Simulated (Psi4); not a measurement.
# C3F6 (SMILES FC(F)=C(F)C(F)(F)F): HF/STO-3G

What is the vertical ionisation energy of C3F6 at HF/STO-3G? 

Program for the calculation: Psi4 1.11.

### Step 1. The system as given

C3F6 has 9 atoms, charge 0, and is taken as a singlet. SMILES: `FC(F)=C(F)C(F)(F)F`. The coordinates come from a PBE0-D4/def2-TZVP relaxation.

Bond lengths: F1–C2 1.301 Å, C2–F3 1.303 Å, C2–C4 1.326 Å, C4–F5 1.331 Å, C4–C6 1.496 Å, C6–F7 1.336 Å, C6–F8 1.336 Å, C6–F9 1.328 Å. Some angles: F1–C2–F3 112.0°, F1–C2–C4 125.6°, F3–C2–C4 122.4°, C2–C4–F5 119.2°, C2–C4–C6 127.4°, F5–C4–C6 113.4°, C4–C6–F7 110.5°, C4–C6–F8 110.5°, C4–C6–F9 111.9°, F7–C6–F8 107.1°.

### Step 2. A single-point energy at HF/STO-3G

Input file input.in:

```
memory 2200 MB

molecule {
  0 1
  F
  C 1 r2
  F 2 r3 1 a3
  C 2 r4 1 a4 3 d4
  F 4 r5 2 a5 1 d5
  C 4 r6 2 a6 1 d6
  F 6 r7 4 a7 2 d7
  F 6 r8 7 a8 4 d8
  F 6 r9 8 a9 7 d9

  r2 = 1.300652
  r3 = 1.303319
  a3 = 112.02881
  r4 = 1.326397
  a4 = 125.59299
  d4 = 179.99741
  r5 = 1.330952
  a5 = 119.17521
  d5 = -179.98819
  r6 = 1.496042
  a6 = 127.37511
  d6 = -0.00305
  r7 = 1.335866
  a7 = 110.5039
  d7 = -120.70424
  r8 = 1.335847
  a8 = 107.11166
  d8 = 120.41401
  r9 = 1.328308
  a9 = 108.31767
  d9 = -116.63255
  units angstrom
  symmetry c1
}

set basis STO-3G
set reference rhf
set puream true
set e_convergence 1e-09
set d_convergence 1e-08
set scf_type pk

e_tot = energy('scf')
```

Command:

```
$ psi4 input.in input.out -n 1
```

input.out:

```text
[...]
  Running in c1 symmetry.
[...]
  Nuclear repulsion =  512.614799859789173
[...]
  Multiplicity = 1
[...]
  Nalpha       = 36
  Nbeta        = 36
[...]
    Number of basis functions: 45
[...]
   @RHF iter   1:  -700.06844844595457   -3.00262e+00   1.49144e-02 DIIS/ADIIS
[...]
   @RHF iter  12:  -700.39434757876813   -3.41061e-13   1.72315e-09 DIIS
[...]
    Orbital Energies [Eh]
    ---------------------
    Doubly Occupied:
       1A    -26.039502     2A    -26.034812     3A    -25.995686
       4A    -25.987501     5A    -25.979208     6A    -25.979043
       7A    -11.305735     8A    -11.236449     9A    -11.126481
      10A     -1.634964    11A     -1.628670    12A     -1.561115
      13A     -1.547311    14A     -1.527371    15A     -1.521163
      16A     -1.037898    17A     -0.886618    18A     -0.768249
      19A     -0.735173    20A     -0.699550    21A     -0.693964
      22A     -0.667616    23A     -0.662025    24A     -0.616621
      25A     -0.567901    26A     -0.548955    27A     -0.543472
      28A     -0.529637    29A     -0.524607    30A     -0.521565
      31A     -0.513058    32A     -0.493487    33A     -0.478508
      34A     -0.475806    35A     -0.412584    36A     -0.299127
[...]
  @RHF Final Energy:  -700.39434757876813
   => Energetics <=
    Nuclear Repulsion Energy =            512.6147998597891728
    One-Electron Energy =               -2002.4554337955955816
    Two-Electron Energy =                 789.4462863570382751
    Total Energy =                       -700.3943475787681336
[...]
 Multipole Moments:
 ------------------------------------------------------------------------------------
     Multipole            Electronic (a.u.)      Nuclear  (a.u.)        Total (a.u.)
 ------------------------------------------------------------------------------------
 L = 1.  Multiply by 2.5417464519 to convert [e a0] to [Debye]
 Dipole X            :         -0.0000021           -0.0001128           -0.0001149
 Dipole Y            :          0.0069719           -0.3299307           -0.3229589
 Dipole Z            :         -0.2256145            0.0677272           -0.1578873
 Magnitude           :                                                    0.3594869
[...]
```

Run time: 2.3 s. Hardware: 1 thread of AMD EPYC 7R43 (Zen 3), shared host; peak memory 0.18 GiB.

### Step 3. The doublet cation: energy and gradient at UHF/STO-3G

Input file job.py:

```python
import psi4

psi4.set_memory(2200000000)
psi4.set_num_threads(1)
psi4.set_output_file('run.log', False)

geom = psi4.geometry("""
1 2
F      3.82389861    -0.51236144     1.12108002
C      2.47888604    -0.15089463    -0.90412057
F      3.87051815    -0.06659395    -2.93444232
C     -0.01311470     0.10958522    -0.97313337
F     -1.14727163     0.47037173    -3.18885614
C     -1.80614354     0.04860376     1.21178688
F     -3.49644686    -1.80308218     0.91710299
F     -3.09486117     2.21430548     1.35827845
F     -0.61548380    -0.30993398     3.39228516
units au
symmetry c1
""")

options = {'basis': 'STO-3G', 'reference': 'uhf', 'puream': True, 'e_convergence': 1e-09, 'd_convergence': 1e-08, 'scf_type': 'pk', 'maxiter': 100}
psi4.set_options(options)

E, wfn = psi4.gradient('hf', molecule=geom, return_wfn=True)
psi4.oeprop(wfn, 'DIPOLE', 'QUADRUPOLE', 'WIBERG_LOWDIN_INDICES', title='HF')
print('gradient / Eh bohr^-1')
print(E.np.round(6))
print(f'energy = {wfn.energy():.10f} Eh')
```

Command:

```
$ python job.py
```

run.log, shortened:

```text
[...]
  Running in c1 symmetry.
[...]
  Nuclear repulsion =  512.614790003591224
[...]
  Multiplicity = 2
[...]
  Nalpha       = 36
  Nbeta        = 35
[...]
    Number of basis functions: 45
[...]
   @UHF iter   1:  -699.65930166217765   -2.59347e+00   1.75926e-02 DIIS/ADIIS
[...]
   @UHF iter  16:  -700.11810780974997   -2.27374e-12   8.82877e-09 DIIS
[...]
   @S^2 Observed:                7.547217899E-01
[...]
  @UHF Final Energy:  -700.11810780974997
   => Energetics <=
    Nuclear Repulsion Energy =            512.6147900035912244
    One-Electron Energy =               -1981.8771217872890702
    Two-Electron Energy =                 769.1442239739478737
    Total Energy =                       -700.1181078097499721
  UHF NO Occupations:
  HONO-2 :   34  A 1.9992414
  HONO-1 :   35  A 1.9988997
  HONO-0 :   36  A 1.0000000
  LUNO+0 :   37  A 0.0011003
  LUNO+1 :   38  A 0.0007586
[...]
  -Total Gradient:
     Atom            X                  Y                   Z
    ------   -----------------  -----------------  -----------------
       1        0.002274576963     0.001542307814    -0.015995496908
       2       -0.155966476532     0.015563430342     0.002345783574
       3       -0.002630701345    -0.001309210697     0.014177313935
       4        0.124604460810    -0.020895993843     0.074559037877
       5       -0.013114508112     0.002186162068    -0.007792972525
       6        0.037819861606     0.001506903119    -0.048099022280
       7        0.026166375099     0.040849381267     0.016576909443
       8        0.017321340182    -0.047771946783     0.006836424438
       9       -0.036474928671     0.008328966713    -0.042607977552
[...]
 Multipole Moments:
 ------------------------------------------------------------------------------------
[...]
```

On the terminal:

```text
gradient / Eh bohr^-1
[[ 0.002275  0.001542 -0.015995]
 [-0.155966  0.015563  0.002346]
 [-0.002631 -0.001309  0.014177]
 [ 0.124604 -0.020896  0.074559]
 [-0.013115  0.002186 -0.007793]
 [ 0.03782   0.001507 -0.048099]
 [ 0.026166  0.040849  0.016577]
 [ 0.017321 -0.047772  0.006836]
 [-0.036475  0.008329 -0.042608]]
energy = -700.1181078097 Eh
```

Run time: 3.3 s. Hardware: 1 thread of AMD EPYC 7R43 (Zen 3), shared host; peak memory 0.18 GiB.

### Step 4. What came out

Level: HF/STO-3G.

| quantity | value |
| --- | --- |
| singlet C3F6: total energy | -700.39435 Eh |
| singlet C3F6: dipole moment | 0.91 D |
| singlet C3F6: HOMO energy | -8.14 eV |
| singlet C3F6: LUMO energy | 7.30 eV |
| singlet C3F6: HOMO–LUMO gap | 15.44 eV |
| doublet cation: total energy | -700.11811 Eh |
| doublet cation: HOMO energy (highest over α and β) | -18.11 eV |
| doublet cation: LUMO energy (lowest over α and β) | -6.92 eV |
| doublet cation: ⟨S²⟩ | 0.755 |
| doublet cation: largest force on an atom | 8.061 eV/Å |
| vertical ionisation energy (to the doublet cation) | 7.517 eV |

What this shows: The vertical ionisation energy comes to 7.52 eV (725 kJ/mol). The negative HOMO energy of the first species, 8.14 eV, lies 0.62 eV above that difference. In a minimal basis such a difference can be off by several eV, whatever the method.
